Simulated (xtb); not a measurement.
# GFN1-xTB run of AuPF4 (SMILES [F][Au-][P+](F)(F)F), part 2 of 2

xtb 6.7.1. The steps go on from the part before.

## Step 3: The energy at GFN1-xTB (ddCOSMO dmf)

The input, .CHRG:

```
0
```

The input, .UHF:

```
0
```

The input, coord:

```
$coord angs
     0.9728800    -2.9635000     1.5268600  F
     0.4404400    -1.3249000     0.6856800  Au
    -0.1761800     0.5519700    -0.2866500  P
    -1.3701300     0.5753100    -1.3128400  F
     0.8148800     1.3870800    -1.1811500  F
    -0.6818900     1.7740500     0.5681000  F
$end
```

On the command line:

```sh
$ xtb coord --pop --gfn 1 --cosmo dmf --scc | tee coord.out
```

The program printed:

```text
* xtb version 6.7.1
   ID    Z sym.   atoms
    1    9 F      1, 4-6
    2   79 Au     2
    3   15 P      3

           -------------------------------------------------
          |                Calculation Setup                |
           -------------------------------------------------

          program call               : xtb coord --pop --gfn 1 --cosmo dmf --scc
          coordinate file            : coord
          omp threads                :                     1

           -------------------------------------------------
          |                 G F N 1 - x T B                 |
           -------------------------------------------------

      * Hamiltonian:
        H0-scaling (s, p, d)           1.850000    2.250000    2.000000
        zeta-weighting                 0.000000
      * Dispersion:
        s8                             2.400000
        a1                             0.630000
        a2                             5.000000
        s9                             0.000000
      * Repulsion:
        kExp                           1.500000
        rExp                           1.000000
      * Coulomb:
        alpha                          2.000000
        third order                    atomic
        anisotropic                    false
      * Halogen bond correction:
        rad-scale                      1.300000
        damping                        0.440000

      * Solvation model:               COSMO
        Solvent                        dmf
        Parameter file                 internal GFN1-xTB/ALPB+COSMO
        Dielectric constant                3.7000E+01
        Reference state                gsolv [1 M gas/solution]
        Free energy shift                  0.0000E+00 Eh       0.0000E+00 kcal/mol
        Temperature                        2.9815E+02 K
        Density                            9.5000E-01 kg/L
        Solvent mass                       7.3100E+01 g/mol
        vdW Radii scaling                  1.0000E+00
        Surface tension                    1.0000E-05 Eh       1.5569E+01 dyn/cm
        Grid points                               230 per atom

          ...................................................
          :                      SETUP                      :
          :.................................................:
          :  # basis functions                  36          :
          :  # atomic orbitals                  34          :
          :  # shells                           14          :
          :  # electrons                        44          :
          :  # halogen bonds                     0          :
          :  max. iterations                   250          :
          :  Hamiltonian                  GFN1-xTB          :
          :  restarted?                      false          :
          :  GBSA solvation                   true          :
          :  PC potential                    false          :
          :  electronic temp.          300.0000000     K    :
          :  accuracy                    1.0000000          :
          :  -> integral cutoff          0.2500000E+02      :
          :  -> integral neglect         0.1000000E-07      :
          :  -> SCF convergence          0.1000000E-05 Eh   :
          :  -> wf. convergence          0.2000000E-04 e    :
          :  Broyden damping             0.4000000          :
          :  net charge                          0          :
          :  unpaired electrons                  0          :
          ...................................................

 iter      E             dE          RMSdq      gap      omega  full diag
   1    -27.2676572 -0.272677E+02  0.939E+00    3.45       0.0  T
   2    -27.3235682 -0.559110E-01  0.522E+00    4.05       1.0  T
   3    -26.8397268  0.483841E+00  0.514E+00    2.38       1.0  T
   4    -27.3061299 -0.466403E+00  0.180E+00    3.98       1.0  T
   5    -27.3567896 -0.506598E-01  0.319E-01    3.72       1.0  T
   6    -27.3591416 -0.235200E-02  0.162E-01    3.69       1.0  T
   7    -27.3595340 -0.392346E-03  0.332E-02    3.65       1.2  T
   8    -27.3598417 -0.307753E-03  0.830E-04    3.65      49.2  T
   9    -27.3598419 -0.201047E-06  0.462E-04    3.65      88.4  T
  10    -27.3598425 -0.546171E-06  0.170E-04    3.65     239.9  T
  11    -27.3598432 -0.702698E-06  0.566E-05    3.65     721.2  T

   *** convergence criteria satisfied after 11 iterations ***

         #    Occupation            Energy/Eh            Energy/eV
      -------------------------------------------------------------
         1        2.0000           -0.9601752             -26.1277
       ...           ...                  ...                  ...
        16        2.0000           -0.5103633             -13.8877
        17        2.0000           -0.5103613             -13.8876
        18        2.0000           -0.4606928             -12.5361
        19        2.0000           -0.4606885             -12.5360
        20        2.0000           -0.4527366             -12.3196
        21        2.0000           -0.4527067             -12.3188
        22        2.0000           -0.4366219             -11.8811 (HOMO)
        23                         -0.3023253              -8.2267 (LUMO)
        24                         -0.3022856              -8.2256
        25                         -0.2398178              -6.5258
        26                         -0.1562425              -4.2516
        27                         -0.1554233              -4.2293
       ...                                ...                  ...
        34                          0.7559565              20.5706
      -------------------------------------------------------------
                  HL-Gap            0.1342966 Eh            3.6544 eV
             Fermi-level           -0.3694736 Eh          -10.0539 eV

 SCC (total)                   0 d,  0 h,  0 min,  0.025 sec
 SCC setup                      ...        0 min,  0.000 sec (  0.839%)
 Dispersion                     ...        0 min,  0.000 sec (  0.060%)
 classical contributions        ...        0 min,  0.000 sec (  0.034%)
 integral evaluation            ...        0 min,  0.001 sec (  5.333%)
 iterations                     ...        0 min,  0.020 sec ( 77.842%)
 molecular gradient             ...        0 min,  0.003 sec ( 11.620%)
 printout                       ...        0 min,  0.001 sec (  4.249%)

         :::::::::::::::::::::::::::::::::::::::::::::::::::::
         ::                     SUMMARY                     ::
         :::::::::::::::::::::::::::::::::::::::::::::::::::::
         :: total energy             -27.323533836638 Eh    ::
         :: total w/o Gsasa/hb       -27.313417915299 Eh    ::
         :: gradient norm              0.023758306978 Eh/a0 ::
         :: HOMO-LUMO gap              3.654397730786 eV    ::
         ::.................................................::
         :: SCC energy               -27.359843193683 Eh    ::
         :: -> electrostatic           0.130337304883 Eh    ::
         :: -> Gsolv                  -0.026257673631 Eh    ::
         ::    -> Gelec               -0.016141752292 Eh    ::
         ::    -> Gsasa               -0.010115921339 Eh    ::
         ::    -> Ghb                  0.000000000000 Eh    ::
         ::    -> Gshift               0.000000000000 Eh    ::
         :: repulsion energy           0.038203929592 Eh    ::
         :: dispersion energy         -0.001894572547 Eh    ::
         :: halogen bond corr.         0.000000000000 Eh    ::
         :: add. restraining           0.000000000000 Eh    ::
         :: total charge              -0.000000000000 e     ::
         :::::::::::::::::::::::::::::::::::::::::::::::::::::

           -------------------------------------------------
          |                Property Printout                |
           -------------------------------------------------

    * Orbital Energies and Occupations

         #    Occupation            Energy/Eh            Energy/eV
      -------------------------------------------------------------
         1        2.0000           -0.9601752             -26.1277
       ...           ...                  ...                  ...
        10        2.0000           -0.6280156             -17.0892
        11        2.0000           -0.6013069             -16.3624
        12        2.0000           -0.6001122             -16.3299
        13        2.0000           -0.6000184             -16.3273
        14        2.0000           -0.5724780             -15.5779
        15        2.0000           -0.5195565             -14.1379
        16        2.0000           -0.5103633             -13.8877
        17        2.0000           -0.5103613             -13.8876
        18        2.0000           -0.4606928             -12.5361
        19        2.0000           -0.4606885             -12.5360
        20        2.0000           -0.4527366             -12.3196
        21        2.0000           -0.4527067             -12.3188
        22        2.0000           -0.4366219             -11.8811 (HOMO)
        23                         -0.3023253              -8.2267 (LUMO)
        24                         -0.3022856              -8.2256
        25                         -0.2398178              -6.5258
        26                         -0.1562425              -4.2516
        27                         -0.1554233              -4.2293
        28                          0.0080242               0.2183
        29                          0.1139114               3.0997
        30                          0.1162648               3.1637
        31                          0.1231673               3.3516
        32                          0.4947138              13.4618
        33                          0.7524083              20.4741
        34                          0.7559565              20.5706
      -------------------------------------------------------------
                  HL-Gap            0.1342966 Eh            3.6544 eV
             Fermi-level           -0.3694736 Eh          -10.0539 eV

  Mulliken/CM5 charges         n(s)   n(p)   n(d)
     1F    -0.47829 -0.53852   1.866  5.612  0.000
     2Au    0.47966  0.66619   0.895  0.312  9.313
     3P     0.41359  0.24247   1.738  1.869  0.980
     4F    -0.13829 -0.12337   1.766  5.372  0.000
     5F    -0.13792 -0.12293   1.766  5.372  0.000
     6F    -0.13874 -0.12383   1.766  5.373  0.000

Wiberg/Mayer (AO) data.
largest (>0.10) Wiberg bond orders for each atom

 ---------------------------------------------------------------------------
     #   Z sym  total        # sym  WBO       # sym  WBO       # sym  WBO
 ---------------------------------------------------------------------------
     1   9 F    0.907 --     2 Au   0.868
     2  79 Au   1.739 --     1 F    0.868     3 P    0.685
     3  15 P    4.444 --     4 F    1.247     5 F    1.246     6 F    1.246
                             2 Au   0.685
     4   9 F    1.396 --     3 P    1.247
     5   9 F    1.396 --     3 P    1.246
     6   9 F    1.395 --     3 P    1.246
 ---------------------------------------------------------------------------

Topologies differ in total number of bonds
Writing topology from bond orders to xtbtopo.mol

 dipole moment from electron density (au)
     X       Y       Z
  -0.3476   1.1031  -0.5707  total (Debye):    3.278

           -------------------------------------------------
          | TOTAL ENERGY              -27.323533836638 Eh   |
          | GRADIENT NORM               0.023758306978 Eh/α |
          | HOMO-LUMO GAP               3.654397730786 eV   |
           -------------------------------------------------

------------------------------------------------------------------------
------------------------------------------------------------------------
 total:
 * wall-time:     0 d,  0 h,  0 min,  0.029 sec
 *  cpu-time:     0 d,  0 h,  0 min,  0.029 sec
 * ratio c/w:     1.000 speedup
 SCF:
 * wall-time:     0 d,  0 h,  0 min,  0.025 sec
 *  cpu-time:     0 d,  0 h,  0 min,  0.025 sec
 * ratio c/w:     1.000 speedup
```

Standard error:

```text
normal termination of xtb
```

Run time: 0.05 s. Hardware: 1 thread of Intel Xeon 6975P-C (Granite Rapids), shared host.

## Step 4: What came out

What follows sums up all 2 parts.

Level: GFN1-xTB.

```
                                        quantity         value
                         gas phase: total energy  -27.29940 Eh
                        gas phase: dipole moment        2.82 D
                          gas phase: HOMO energy     -12.22 eV
                          gas phase: LUMO energy      -8.60 eV
                        gas phase: HOMO–LUMO gap       3.62 eV
                    gas phase: dispersion energy  -4.97 kJ/mol
             gas phase: largest force on an atom    0.948 eV/Å
                      ddCOSMO, dmf: total energy  -27.32353 Eh
                     ddCOSMO, dmf: dipole moment        3.28 D
                       ddCOSMO, dmf: HOMO energy     -11.88 eV
                       ddCOSMO, dmf: LUMO energy      -8.23 eV
                     ddCOSMO, dmf: HOMO–LUMO gap       3.65 eV
                 ddCOSMO, dmf: dispersion energy  -4.97 kJ/mol
        ddCOSMO, dmf: solvent term in the energy  -68.9 kJ/mol
energy change from gas to solvent at fixed shape     -0.657 eV
```

The solvent model (ddCOSMO, dmf) lowers the energy by 0.66 eV (−15.1 kcal/mol) at the same shape. The largest force (gas phase) is 0.95 eV/Å: the shape isn't a stationary point for this species at this level. Mulliken charges (gas phase) run from -0.41 on F1 to +0.41 on Au2. Mulliken charges (ddCOSMO, dmf) run from -0.48 on F1 to +0.48 on Au2.
